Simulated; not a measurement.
# VCrRuO6: random occupations of a lattice

This session takes VCrRuO6 and sets out to see how the arrangement of the elements on one lattice changes energy, volume and gap.

Method: DFT PBE, scalar-relativistic, plane waves, PAW.

### 1 Starting point

The cell holds 18 atoms (Cr2O12Ru2V2): a = 5.393 Å, b = 5.393 Å, c = 7.038 Å, α = 71.87°, β = 71.87°, γ = 72.72°.

The sites of an ideal rutile lattice, at a guessed lattice constant, take 2 Ru, 2 V, 2 Cr; 12 O (sublattices apart by semicolons), with a shake of 0.02 Å. Warren-Cowley parameters of the first shell (negative: unlike neighbours preferred): Cr-Ru -0.50, Cr-V -0.50, Ru-V -0.50. In a cell this small the draw can fall short of the order aimed at.

The coordinates stand in the first input below.

### 2 Relaxing on a coarse mesh

Cell and atoms move without symmetry, on a coarse mesh with loose thresholds.

Contents of input.yaml:

```yaml
crystal:
  lattice:
    - [0.0, -4.52214236, 2.93939253]
    - [-4.52214236, 0.0, 2.93939253]
    - [-4.52214236, -4.52214236, -2.93939253]
  atoms:
    - { symbol: O, position: [0.2308720681, 0.2301818373, 0.4632497499] }
    - { symbol: O, position: [0.5624629863, 0.5648958538, 0.1316683047] }
    - { symbol: O, position: [0.9012791244, 0.8973696879, 0.7944317633] }
    - { symbol: O, position: [0.1008079629, 0.0988647066, 0.2024869145] }
    - { symbol: O, position: [0.4339653277, 0.4366488987, 0.8672187058] }
    - { symbol: O, position: [0.7698461682, 0.7664574339, 0.5364344331] }
    - { symbol: O, position: [0.6376023989, 0.0259243804, 0.1692309094] }
    - { symbol: O, position: [0.9691890554, 0.3658802006, 0.8344904051] }
    - { symbol: O, position: [0.3005269348, 0.6934288576, 0.5025171715] }
    - { symbol: O, position: [0.0304957855, 0.6424158704, 0.1646502592] }
    - { symbol: O, position: [0.3616446122, 0.9679000201, 0.8290268916] }
    - { symbol: O, position: [0.6935841612, 0.3077933934, 0.5011672905] }
    - { symbol: V, position: [0.002757994, 0.0066544539, 0.9953262198] }
    - { symbol: V, position: [0.9999583533, 0.0048252672, 0.4983702056] }
    - { symbol: Cr, position: [0.3308982398, 0.329108212, 0.6679128925], spin: -3.0 }
    - { symbol: Cr, position: [0.3300806813, 0.3379752679, 0.1609950334], spin: -3.0 }
    - { symbol: Ru, position: [0.6650240628, 0.670266547, 0.3325002879] }
    - { symbol: Ru, position: [0.6671321501, 0.6574039234, 0.8345323873] }
  symmetry: { detect: false }
basis:
  ecutwfc: 420
kpoints:
  mp_grid: { grid: [3, 3, 2], shift: [0.0, 0.0, 0.5] }
hamiltonian:
  xc: pbe
scf:
  occupations: { method: gaussian, width: 0.1 }
  lower_state_search: "off"
output:
  forces: true
  stress: true
  eigenvalues: true
  populations: true
magnetization:
  spin_polarized: true
relax:
  adjacent_minimum: "off"
  f_tol: 0.04
  max_steps: 50
  cell: { stress_tol: 0.3 }
```

Run with:

```
dft run input.yaml --threads 4 --pin off --max-ram 9216MiB --backend cpu --events-out ev --progress --plain --runs-dir out
```

Standard output (excerpt; [...] marks lines left out):

```text
Warning: RAYON_NUM_THREADS=4 ignored (pool sized by the plan → 4); use --threads N
[...]
Pseudopotentials: kind: paw
Pseudopotential: O, paw, valence charge 6, recommended cutoff 420 eV (normal), O.paw
Pseudopotential: V, paw, valence charge 13, recommended cutoff 420 eV (normal), V.paw
Pseudopotential: Cr, paw, valence charge 14, recommended cutoff 420 eV (normal), Cr.paw
Pseudopotential: Ru, paw, valence charge 16, recommended cutoff 420 eV (normal), Ru.paw
Functional definition: PBE
[...]
Crystal: 18 atoms, lattice volume = 180.330 Å³
Basis set: ecut = 420 eV, 3507 PW (Γ), exchange–correlation on 80×80×96 points (8 copies of the dense FFT grid, shifted against one another)
[...]
Starting moments: Σ|m| = 6 μB on 2 of 18 sites
[...]
SCF iter   1: F=—  HF=-31163.305916 eV  |F-HF|=—  |Δ(HF+E_count)|=         —  Δρ=1.55e-1 (↑1.55e-1 ↓1.49e-1)  dr2=3.36e2  dr2_m=4.12e-1  M=-4.207 μB ∫|m|=5.376 μB  β_m=0.30  ethr=3.10e-3  ⟨swp⟩=5.3  Hψ=6023  notcnv=0  defer=1
[...]
spin=Collinear: Kerker preconditioning applied to the charge; magnetization (m = ρ↑ − ρ↓) channel mixes plain (no charge-response kernel on spin).
[...]
spin-set hold released at iteration 9 (the charge has settled, or the pull on large starting moments outlasts its swing): the magnetisation degrees of freedom join the quasi-Newton model from the next iteration; the mixer history was flushed
[...]
SCF iter  41: F=—  HF=-31148.298125 eV  |F-HF|=—  |Δ(HF+E_count)|=   1.22e-8  Δρ=7.24e-6 (↑3.60e-6 ↓7.24e-6)  dr2=2.74e-7  dr2_m=1.02e-8  M=-4.222 μB ∫|m|=8.079 μB  β_m=0.37  ethr=3.79e-10  ⟨swp⟩=1.9  Hψ=1981  notcnv=0  defer=217
```

### 3 The log goes on: elements placed on the rutile lattice at random

Output, continued (excerpt; [...] marks lines left out):

```text
SCF iter  42: F=-31148.298125 eV  HF=-31148.298125 eV  |F-HF|=9.41e-9  |Δ(HF+E_count)|=   1.34e-8  Δρ=1.91e-6 (↑1.70e-6 ↓1.91e-6)  dr2=1.50e-8  dr2_m=2.72e-9  M=-4.222 μB ∫|m|=8.079 μB  ethr=6.33e-11  ⟨swp⟩=8.0  Hψ=6677  notcnv=0
[...]
relax step  12: F+E_penalty+E_count = -31149.28511192 eV  Δ(F+E_penalty+E_count) = -4.754e-4 eV  max|allowed force component| = 1.780e-2 eV/Å  Δτ_max = 0.0049 Å  P = +0.014 GPa  Ω = 180.937 Å³  energy of the carried Pulay correction = -4.333e-4 eV  (9 SCF iters, dr2 threshold 4.04e-7 eV, accepted)
[...]
SCF iter   1: F=—  HF=-31149.285453 eV  |F-HF|=—  |Δ(HF+E_count)|=         —  Δρ=2.48e-5 (↑2.32e-5 ↓2.48e-5)  dr2=4.40e-7  dr2_m=2.38e-8  M=-3.879 μB ∫|m|=6.210 μB  β_m=0.30  ethr=1.06e-7  ⟨swp⟩=3.9  Hψ=11400  notcnv=0
```

### 4 The log goes on: elements placed on the rutile lattice at random

The log, continued:

```text
preconditioner: auto → Kerker (q_TF=auto, 2.667 Å⁻¹)  [metal: Δε(μ)=0.027 eV  Ē_g=9.465 eV  σ=0.100 eV  W_gap=0.15  n_scr=58 (ndim 8)  ℏωp=29.0 eV  f_vac=0.037  D(μ)=4.98/eV (n_scr^D=34)]
spin=Collinear: Kerker preconditioning applied to the charge; magnetization (m = ρ↑ − ρ↓) channel mixes plain (no charge-response kernel on spin).
SCF iter   2: F=—  HF=-31149.285572 eV  |F-HF|=—  |Δ(HF+E_count)|=   1.19e-4  Δρ=1.76e-5 (↑1.61e-5 ↓1.76e-5)  dr2=2.09e-7  dr2_m=1.11e-8  M=-3.879 μB ∫|m|=6.210 μB  β_m=0.36  ethr=2.78e-10  ⟨swp⟩=2.0  Hψ=2689  notcnv=0
SCF iter   3: F=—  HF=-31149.285583 eV  |F-HF|=—  |Δ(HF+E_count)|=   1.07e-5  Δρ=1.16e-5 (↑1.09e-5 ↓1.16e-5)  dr2=9.13e-8  dr2_m=6.46e-9  M=-3.879 μB ∫|m|=6.210 μB  β_m=0.52  ethr=1.32e-10  ⟨swp⟩=1.0  Hψ=1800  notcnv=0
SCF iter   4: F=—  HF=-31149.285591 eV  |F-HF|=—  |Δ(HF+E_count)|=   8.43e-6  Δρ=2.87e-6 (↑2.18e-6 ↓2.87e-6)  dr2=5.45e-8  dr2_m=1.38e-9  M=-3.879 μB ∫|m|=6.210 μB  β_m=0.44  ethr=5.78e-11  ⟨swp⟩=2.0  Hψ=2407  notcnv=0
SCF iter   5: F=—  HF=-31149.285591 eV  |F-HF|=—  |Δ(HF+E_count)|=   1.10e-7  Δρ=1.92e-6 (↑1.61e-6 ↓1.92e-6)  dr2=1.42e-8  dr2_m=8.08e-10  M=-3.879 μB ∫|m|=6.210 μB  β_m=0.63  ethr=3.45e-11  ⟨swp⟩=1.0  Hψ=1800  notcnv=0
SCF iter   6: F=—  HF=-31149.285591 eV  |F-HF|=—  |Δ(HF+E_count)|=   1.13e-7  Δρ=2.44e-6 (↑1.08e-6 ↓2.44e-6)  dr2=2.31e-8  dr2_m=1.39e-9  M=-3.879 μB ∫|m|=6.210 μB  β_m=0.51  ethr=4.10e-12  ⟨swp⟩=3.0  Hψ=4723  notcnv=0
SCF iter   7: F=-31149.285591 eV  HF=-31149.285591 eV  |F-HF|=1.94e-9  |Δ(HF+E_count)|=   2.31e-8  Δρ=1.03e-6 (↑5.41e-7 ↓1.03e-6)  dr2=4.38e-9  dr2_m=3.01e-10  M=-3.879 μB ∫|m|=6.210 μB  ethr=4.10e-12  ⟨swp⟩=2.0  Hψ=5127  notcnv=0
SCF 13 converged in 7 iterations: F = -31149.285591 eV  dr2 = 4.38e-9
relax step  13: F+E_penalty+E_count = -31149.28559120 eV  Δ(F+E_penalty+E_count) = -4.793e-4 eV  max|allowed force component| = 1.790e-2 eV/Å  Δτ_max = 0.0000 Å  P = +0.015 GPa  Ω = 180.937 Å³  stress off target by 5.32e-2 GPa  SCF on the basis re-selected at this cell (its energy is not comparable with the rows above)  (7 SCF iters)
basis re-selected at this cell: Δ(F+E_penalty+E_count) = -4.793e-4 eV, ΔP = +0.001 GPa vs the last step (what re-selecting the basis moved, of the pressure what is left beyond the Pulay correction that the steps carried, after the strain that the cell walked since its last selection, with what the two solves' SCF thresholds leave and, on support functions, any second-order correction that the steps lacked; it is no measure of the basis error at this ecutwfc). This SCF's stress stands 5.32e-2 GPa from its target on what of the cell is left free (relax.cell.stress_tol is 3.00e-1 GPa) and its largest allowed force component is 1.79e-2 eV/Å (relax.f_tol is 4.00e-2 eV/Å): within both
SCF converged after 7 iterations
Magnetization: -3.8786 μB (77.0607 up, 80.9393 down)
Absolute magnetization: 6.2160 μB (∫|ρ↑−ρ↓|, with the PAW one-centre terms)
Spin contamination: 0.7763 ħ² per cell (⟨S²⟩ above its minimum at these occupations)
Per-site moments (μB) at R_I (Å): [(0.0436346103325939, 0.7768499758300501), (0.014399177802825913, 0.8001575714346655), (0.029515063641372574, 0.7362423165637703), (0.0229837718648587, 0.7485635608419489), (0.11275771932523217, 0.7809468327760043), (-0.01297898407566257, 0.7925335401772139), (0.047183973085740516, 0.7587027015412653), (0.05574652356430674, 0.7762511556775263), (0.034154830172928474, 0.7991243700625059), (0.04717168800515993, 0.7585219863946354), (0.055543541296080315, 0.7763513291523001), (0.034018866059810235, 0.7991044705521454), (-0.2816883475019275, 0.7485635608419489), (-0.15335508488314017, 0.7362423165637703), (-1.6988561443172394, 0.7762511556775263), (-1.8111677940974333, 0.7737241705027537), (0.11616297309296318, 0.7925335401772139), (0.2934788386590751, 0.8104169573676847)]
Free energy (F): -31149.285591 eV
Harris-Foulkes:  -31149.285591 eV  (|F-HF|=1.94e-9)
Internal energy: -31149.260682 eV  (E = F + TS)
E sigma→0 (E₀):  -31149.273137 eV
Entropy (-TS):   -0.024909 eV (-1.384 meV/atom)
Fermi energy:    11.465331 eV
--- Per-component energies (eV) ---
  E_band       = -1359.367698
  E_kinetic    = 4463.813315
  E_local      = -12940.732571  (includes V_loc(G=0)·N_el)
  E_nonlocal   = 1316.001346
  E_hartree    = 4902.500622
  E_xc         = -1796.994256
  E_vxc        = -2282.581407  (∫ρ·V_xc dr)
  E_paw        = -13419.946149  (= ΣΔE_a)
  E_vpaw       = -1720.899421  (= ΣTr[D̂ρ^β])
  E_aug_tail   = 0.030547  (compensation charges beyond the density's cutoff)
  E_ewald      = -13673.933536
  E_smearing   = -0.024909  (= −TS)
  E_closure    = -0.000000  (closes the sum)
  Σ components = -31149.285591   (vs F -31149.285591, Δ=0.00e0)
--- Forces (eV/Å), atoms counted from 1 ---
  atom   1  O      0.01035116     0.00968623    -0.00074841
  atom   2  O     -0.00618214    -0.00599023     0.01054830
  atom   3  O     -0.01399215    -0.01170311    -0.00430059
  atom   4  O      0.00345616     0.00070194     0.00490949
  atom   5  O      0.00544399     0.00980848    -0.01477200
  atom   6  O     -0.00099411     0.00394047     0.00805716
  atom   7  O     -0.00564433     0.00620735    -0.00794440
  atom   8  O     -0.00998257    -0.00073433     0.00906735
  atom   9  O     -0.00478297    -0.00713188    -0.00716102
  atom  10  O      0.00955446    -0.01036761    -0.00986204
  atom  11  O     -0.00081908    -0.01193536     0.00563370
  atom  12  O     -0.00341911    -0.00352950    -0.00781360
  atom  13  V     -0.00608057    -0.00152226     0.00463548
  atom  14  V      0.01126633     0.00995561    -0.00279540
  atom  15  Cr     0.00540203     0.00715939    -0.00034154
  atom  16  Cr     0.00011967     0.00258604     0.01789468
  atom  17  Ru    -0.00697441    -0.00378125    -0.00190896
  atom  18  Ru     0.01327117     0.00664230    -0.00311960
  max |Σ_I F_I| component: 2.14e-5 eV/Å
--- Stress (GPa, compression-positive) ---
        0.045160       0.024231       0.004363
        0.024231      -0.024424      -0.023718
        0.004364      -0.023718       0.024472
  P = ⅓ Tr σ = 0.0151 GPa (0.151 kbar)
--- Band table (eV; the first three rows and the last of 18) ---
  k-point 0 ↑: bands = ["-62.4401", "-62.3503", "-59.6931", "-59.5600", "-54.1072", "-54.0428", "-32.5267", "-32.4758", "-32.4488", "-32.3587", "-32.3209", "-32.2958", "-31.3068", "-31.1707", "-31.0865", "-30.9011", "-30.8279", "-30.7974", "-28.0803", "-27.9770", "-27.9392", "-27.8689", "-27.8351", "-27.8157", "-8.4963", "-7.8199", "-7.5478", "-7.4119", "-7.2242", "-7.1194", "-6.9664", "-6.9343", "-6.7597", "-6.6712", "-6.5315", "-6.5037", "3.7698", "3.9279", "4.4502", "4.5380", "4.6256", "4.7588", "4.8242", "5.1048", "5.2280", "5.2572", "5.4422", "5.7685", "5.7783", "5.8922", "6.1349", "6.2223", "6.3037", "6.6994", "6.8171", "6.9723", "7.2205", "7.3366", "7.4123", "7.7807", "7.8749", "7.9289", "8.1702", "8.3842", "8.4927", "8.7029", "8.9418", "9.0491", "9.1623", "9.1766", "9.4406", "9.9338", "10.1675", "10.3995", "10.4062", "10.8512", "10.9391", "11.4667", "11.9783", "12.1164", "12.3693", "12.3950", "12.6107", "12.8782", "13.0545", "13.1238", "13.1781", "13.3599", "13.5152", "13.7081", "13.9641", "14.0664", "14.5970", "14.9016", "14.9502", "15.2944", "15.2961", "15.4913", "15.7845", "15.7930"]
  k-point 1 ↑: bands = ["-62.4401", "-62.3503", "-59.6931", "-59.5600", "-54.1072", "-54.0428", "-32.5266", "-32.4758", "-32.4488", "-32.3588", "-32.3207", "-32.2959", "-31.3068", "-31.1708", "-31.0866", "-30.9012", "-30.8280", "-30.7975", "-28.0802", "-27.9769", "-27.9393", "-27.8689", "-27.8354", "-27.8158", "-8.3084", "-7.7491", "-7.6090", "-7.4161", "-7.2847", "-7.1640", "-7.0332", "-6.8711", "-6.7929", "-6.7031", "-6.6512", "-6.5021", "3.8070", "4.2917", "4.5211", "4.5552", "4.7591", "4.9317", "5.0970", "5.1410", "5.2626", "5.3350", "5.4015", "5.8168", "5.9398", "6.0903", "6.1611", "6.3698", "6.5127", "6.5559", "6.7236", "6.9020", "7.0793", "7.3802", "7.4524", "7.4856", "7.6164", "7.8109", "7.8800", "8.0805", "8.1742", "8.3853", "8.5808", "8.7824", "8.9551", "9.1482", "9.2245", "9.6899", "10.3213", "10.4752", "10.5017", "10.8699", "10.9582", "11.6127", "12.1914", "12.2833", "12.4566", "12.5960", "12.7194", "12.8625", "13.0928", "13.2082", "13.4013", "13.4677", "13.5707", "13.7303", "13.8730", "14.1649", "14.2363", "14.2873", "14.9262", "15.2376", "15.3950", "15.5531", "15.9451", "16.1513"]
  k-point 2 ↑: bands = ["-62.4401", "-62.3503", "-59.6931", "-59.5600", "-54.1072", "-54.0428", "-32.5266", "-32.4759", "-32.4489", "-32.3588", "-32.3207", "-32.2960", "-31.3068", "-31.1708", "-31.0866", "-30.9011", "-30.8278", "-30.7972", "-28.0804", "-27.9771", "-27.9393", "-27.8689", "-27.8354", "-27.8158", "-8.1606", "-7.8471", "-7.7059", "-7.4746", "-7.3480", "-7.1745", "-6.9348", "-6.8446", "-6.7776", "-6.6752", "-6.6266", "-6.5089", "3.8216", "4.3267", "4.4734", "4.5776", "4.6407", "4.8702", "5.0080", "5.1381", "5.1742", "5.5003", "5.6891", "5.7188", "5.8285", "5.9786", "6.1241", "6.4299", "6.5548", "6.6739", "6.9399", "7.0199", "7.1483", "7.3202", "7.3537", "7.4976", "7.6210", "7.7094", "7.8145", "7.9726", "8.1179", "8.4418", "8.5755", "8.8638", "8.9711", "9.1204", "9.1826", "9.6398", "10.3921", "10.4747", "10.6100", "10.6614", "10.9484", "11.6362", "12.1189", "12.3042", "12.4515", "12.6174", "12.7120", "12.8842", "13.1793", "13.2687", "13.3874", "13.4563", "13.4808", "13.7218", "14.1211", "14.1949", "14.2936", "14.5306", "14.6066", "15.0793", "15.2435", "15.6218", "15.7327", "16.2271"]
  k-point 8 ↓: bands = ["-62.2347", "-62.1483", "-61.9232", "-61.9060", "-54.4380", "-54.3261", "-33.3023", "-33.2791", "-33.2605", "-33.2195", "-33.2158", "-33.2007", "-32.3269", "-32.2834", "-32.2560", "-32.1536", "-32.1391", "-31.9842", "-28.3764", "-28.3045", "-28.2810", "-28.1703", "-28.1665", "-28.0188", "-8.0250", "-7.7917", "-7.6299", "-7.4371", "-7.2539", "-7.1618", "-6.9687", "-6.8690", "-6.7031", "-6.6583", "-6.5698", "-6.4667", "3.7045", "4.2884", "4.4486", "4.5650", "4.7783", "4.8029", "5.1320", "5.2538", "5.3424", "5.4487", "5.5565", "5.6626", "5.8343", "6.0309", "6.1381", "6.2206", "6.5227", "6.6423", "6.7447", "6.9135", "6.9913", "7.1793", "7.2627", "7.4242", "7.5418", "7.7065", "7.7858", "7.9065", "8.0247", "8.1454", "8.2638", "8.5282", "8.7682", "8.8846", "9.0898", "9.2252", "10.2628", "10.4130", "10.4992", "10.6990", "10.8157", "10.8716", "11.0061", "11.1679", "11.4397", "11.5776", "11.9257", "12.0796", "12.2659", "12.4181", "12.5623", "12.6612", "12.7852", "12.9250", "13.4683", "13.5117", "13.8465", "14.1757", "14.3658", "14.6314", "15.0156", "15.0936", "15.4173", "15.5397"]
--- Relaxed structure (11 steps of the walk, 10 accepted, 2 SCFs on fresh bases) ---
  F+E_penalty+E_count = -31149.28559120 eV   max|allowed force component| = 1.790e-2 eV/Å   (the final SCF, on the basis selected at the relaxed cell)
  cell:  # Å, volume = 180.9367 Å³
    - [0.00010523793441462141, -4.590560832483445, 2.8490032421100633]
    - [-4.587399782367886, 0.0005174001395356941, 2.8496373378111124]
    - [-4.602517074827113, -4.606502449352915, -2.873690711072711]
  atoms:
    - { symbol: O, position: [0.22251746382156298, 0.22373582103286702, 0.4660714763897827] }
    - { symbol: O, position: [0.5669320615057445, 0.5681238678675602, 0.12386062480060406] }
    - { symbol: O, position: [0.9123554869032307, 0.9135873340819776, 0.8026080099425823] }
    - { symbol: O, position: [0.09635784818842943, 0.09701560844194265, 0.20433382989807386] }
    - { symbol: O, position: [0.4307529374674629, 0.43120584785365834, 0.8641177893565986] }
    - { symbol: O, position: [0.7692738665684814, 0.769762099408505, 0.5154712255060656] }
    - { symbol: O, position: [0.6307816880747391, 0.05457224949864237, 0.1540457022425437] }
    - { symbol: O, position: [0.9742720192392033, 0.3600318557798577, 0.8348268424297915] }
    - { symbol: O, position: [0.2912266646255882, 0.6975910496222143, 0.4997161321774765] }
    - { symbol: O, position: [0.05362877020065668, 0.631589223461143, 0.15371852393162955] }
    - { symbol: O, position: [0.35899194698468906, 0.9750934045759755, 0.8345643636133302] }
    - { symbol: O, position: [0.6966638635200444, 0.292054430060123, 0.4995437739004722] }
    - { symbol: V, position: [-0.007588115659454164, -0.006810122670867114, 1.0295223199677421] }
    - { symbol: V, position: [0.9881621173826136, -0.010858581028860614, 0.527422093739467] }
    - { symbol: Cr, position: [0.33161656448804394, 0.33253963186509894, 0.6719481685598615] }
    - { symbol: Cr, position: [0.32913500738647206, 0.3299470568881118, 0.16607720414421853] }
    - { symbol: Ru, position: [0.6703557533541546, 0.6712201707304735, 0.3188122829655107] }
    - { symbol: Ru, position: [0.6726921228483362, 0.673593864631577, 0.8195494615342502] }
--- Löwdin populations: 18 sites ---
  site symbol       q [e]    m [muB]
     0      O      6.6187     0.0506
     1      O      6.5630     0.0180
     2      O      6.5610     0.0335
     3      O      6.6208     0.0253
     4      O      6.5712     0.1413
     5      O      6.5380    -0.0184
     6      O      6.5572     0.0581
     7      O      6.6130     0.0647
     8      O      6.6262     0.0389
     9      O      6.5572     0.0581
    10      O      6.6130     0.0644
    11      O      6.6262     0.0387
    12      V     11.6590    -0.4056
    13      V     11.6645    -0.2259
    14     Cr     12.7341    -2.0501
    15     Cr     12.7364    -2.2073
    16     Ru     14.7772     0.1435
    17     Ru     14.7785     0.3674
  spilling = 0.003700 (of n_electrons = 158.000000)
```

Run time: 6.7 min. Hardware: 4 threads of Intel Xeon at 2.50GHz (Skylake/Cascade Lake), shared host; peak memory 0.91 GiB.

The steps of the relaxation:

```csv
step,energy from step 1 (eV/cell),largest force component (eV/Å),pressure (GPa),volume (Å³)
1,0.0000,1.5560,3.88,180.33
2,-0.3789,0.9570,0.05,182.13
3,-0.6878,1.0510,-0.94,181.75
4,-0.7893,0.8885,-0.96,181.49
5,-0.8907,0.4299,0.25,180.49
6,-0.9281,0.2768,-0.27,180.97
7x,-0.8665,0.8070,0.26,180.73
8,-0.9739,0.1206,0.69,180.39
9,-0.9694,0.0884,-0.94,181.53
10,-0.9758,0.0373,0.05,180.86
11,-0.9865,0.0375,0.14,180.86
12,-0.9870,0.0178,0.01,180.94
13,-0.9875,0.0179,0.02,180.94
```

Step 1 is the start. Steps 11, 13 repeat the geometry before on a plane-wave basis chosen anew for that cell, so the energy can jump there without any move; the table keeps such jumps. 1 step was tried and not accepted (7; marked x where the table lists them).

| input's cell | before | after | change |
| --- | --- | --- | --- |
| a (Å) | 5.393 | 5.403 | +0.2 % |
| b (Å) | 5.393 | 5.400 | +0.1 % |
| c (Å) | 7.038 | 7.118 | +1.1 % |
| α (°) | 71.87 | 70.36 | -1.52° |
| β (°) | 71.87 | 70.31 | -1.57° |
| γ (°) | 72.72 | 73.85 | +1.13° |
| volume (Å³/atom) | 10.02 | 10.05 | +0.3 % |

Largest move: V13, 0.22 Å, apart from the change of the cell.

(Part 1 of 3 ends here.)
